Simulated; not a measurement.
# HfZn2: a trial structure relaxed

Where does HfZn2 go from the start given, fluorite type (Fm-3m, No. 225)?

Computed with an electronic-structure code (DFT PBE, scalar-relativistic, plane waves, PAW, unless a step's input says otherwise).

### 1 The structure to begin with

It takes space group Fm-3m (No. 225, cubic). Conventional cell: a = 5.791 Å, b = 5.791 Å, c = 5.791 Å, α = 90.00°, β = 90.00°, γ = 90.00°. Hf (site symmetry m-3m) has 8 Zn at 2.51 Å as nearest neighbours. Around Zn (site symmetry -43m) lie 4 Hf at 2.51 Å.

Structure file:

```cif
data_structure
_symmetry_space_group_name_H-M 'P 1'
_symmetry_Int_Tables_number 1
_cell_length_a 4.0950
_cell_length_b 4.0950
_cell_length_c 4.0950
_cell_angle_alpha 60.000
_cell_angle_beta 60.000
_cell_angle_gamma 60.000
_cell_volume 48.56
loop_
_atom_site_label
_atom_site_type_symbol
_atom_site_fract_x
_atom_site_fract_y
_atom_site_fract_z
_atom_site_occupancy
Hf1 Hf 0.00000 0.00000 0.00000 1
Zn1 Zn 0.25000 0.25000 0.25000 1
Zn2 Zn 0.75000 0.75000 0.75000 1
```

### 2 Quick check of gap, pressure and forces

Input file input.yaml:

```yaml
crystal:
  lattice:
    - [0.0, 2.8956245641, 2.8956245641]
    - [2.8956245641, 0.0, 2.8956245641]
    - [2.8956245641, 2.8956245641, 0.0]
  atoms:
    - { symbol: Hf, position: [0.0, 0.0, 0.0] }
    - { symbol: Zn, position: [0.25, 0.25, 0.25] }
    - { symbol: Zn, position: [0.75, 0.75, 0.75] }
basis:
  ecutwfc: 420
kpoints:
  mp_grid: { grid: [6, 6, 6] }
hamiltonian:
  xc: pbe
scf:
  occupations: { method: gaussian, width: 0.1 }
  lower_state_search: "off"
output:
  forces: true
  stress: true
  eigenvalues: true
```

Command:

```console
dft run input.yaml --threads 1 --pin off --max-ram 2560MiB --backend cpu --events-out ev --progress --plain --runs-dir out
```

The log of the run (excerpt; [...] marks lines left out):

```text
Warning: RAYON_NUM_THREADS=1 ignored (pool sized by the plan → 1); use --threads N
[...]
Pseudopotentials: kind: paw
Pseudopotential: Hf, paw, valence charge 26, recommended cutoff 420 eV (normal), Hf.paw
Pseudopotential: Zn, paw, valence charge 12, recommended cutoff 420 eV (normal), Zn.paw
Functional definition: PBE
[...]
Crystal: 3 atoms, lattice volume = 48.558 Å³
Basis set: ecut = 420 eV, 941 PW (Γ), exchange–correlation on 60×60×60 points (8 copies of the dense FFT grid, shifted against one another)
Bands: 30, of which v1, the nominal top of the filled ones, is band 25 counted from 1 (24 counted from 0)
Symmetry: 48 space group operations
Space group: Fm-3m (ITA 225), of the structure as read, at distance tolerance 3.6e-5 Å
[...]
SCF iter   7: F=-22357.080429 eV  HF=-22357.080429 eV  |F-HF|=4.71e-9  |Δ(HF+E_count)|=   1.46e-8  Δρ=6.96e-6  dr2=1.36e-8  ethr=2.00e-10  ⟨swp⟩=7.9  Hψ=2294  notcnv=0
[...]
SCF converged after 7 iterations
Free energy (F): -22357.080429 eV
[...]
E sigma→0 (E₀):  -22357.075800 eV
Entropy (-TS):   -0.009257 eV (-3.086 meV/atom)
Fermi energy:    15.655729 eV
[...]
--- Forces (eV/Å), atoms counted from 1 ---
  atom   1  Hf    -0.00000000     0.00000000     0.00000000
  atom   2  Zn    -0.00000000    -0.00000000    -0.00000000
  atom   3  Zn    -0.00000000    -0.00000000     0.00000000
[...]
--- Stress (GPa, compression-positive) ---
       31.201953       0.000000       0.000000
        0.000000      31.201953      -0.000000
        0.000000      -0.000000      31.201953
  P = ⅓ Tr σ = 31.2020 GPa (312.020 kbar)
--- Band table (eV; the first three rows and the last of 16) ---
[...]
```

It took 1.6 s on 1 thread of Arm Neoverse V2, shared host; peak memory 0.32 GiB.

The probe gives pressure 31.2 GPa, largest force 0.00 eV/Å, gap on this mesh none (metal). With stress or forces this large, a rough relaxation on a coarse mesh goes ahead of the careful one.

(Continued in part 2 of 4.)
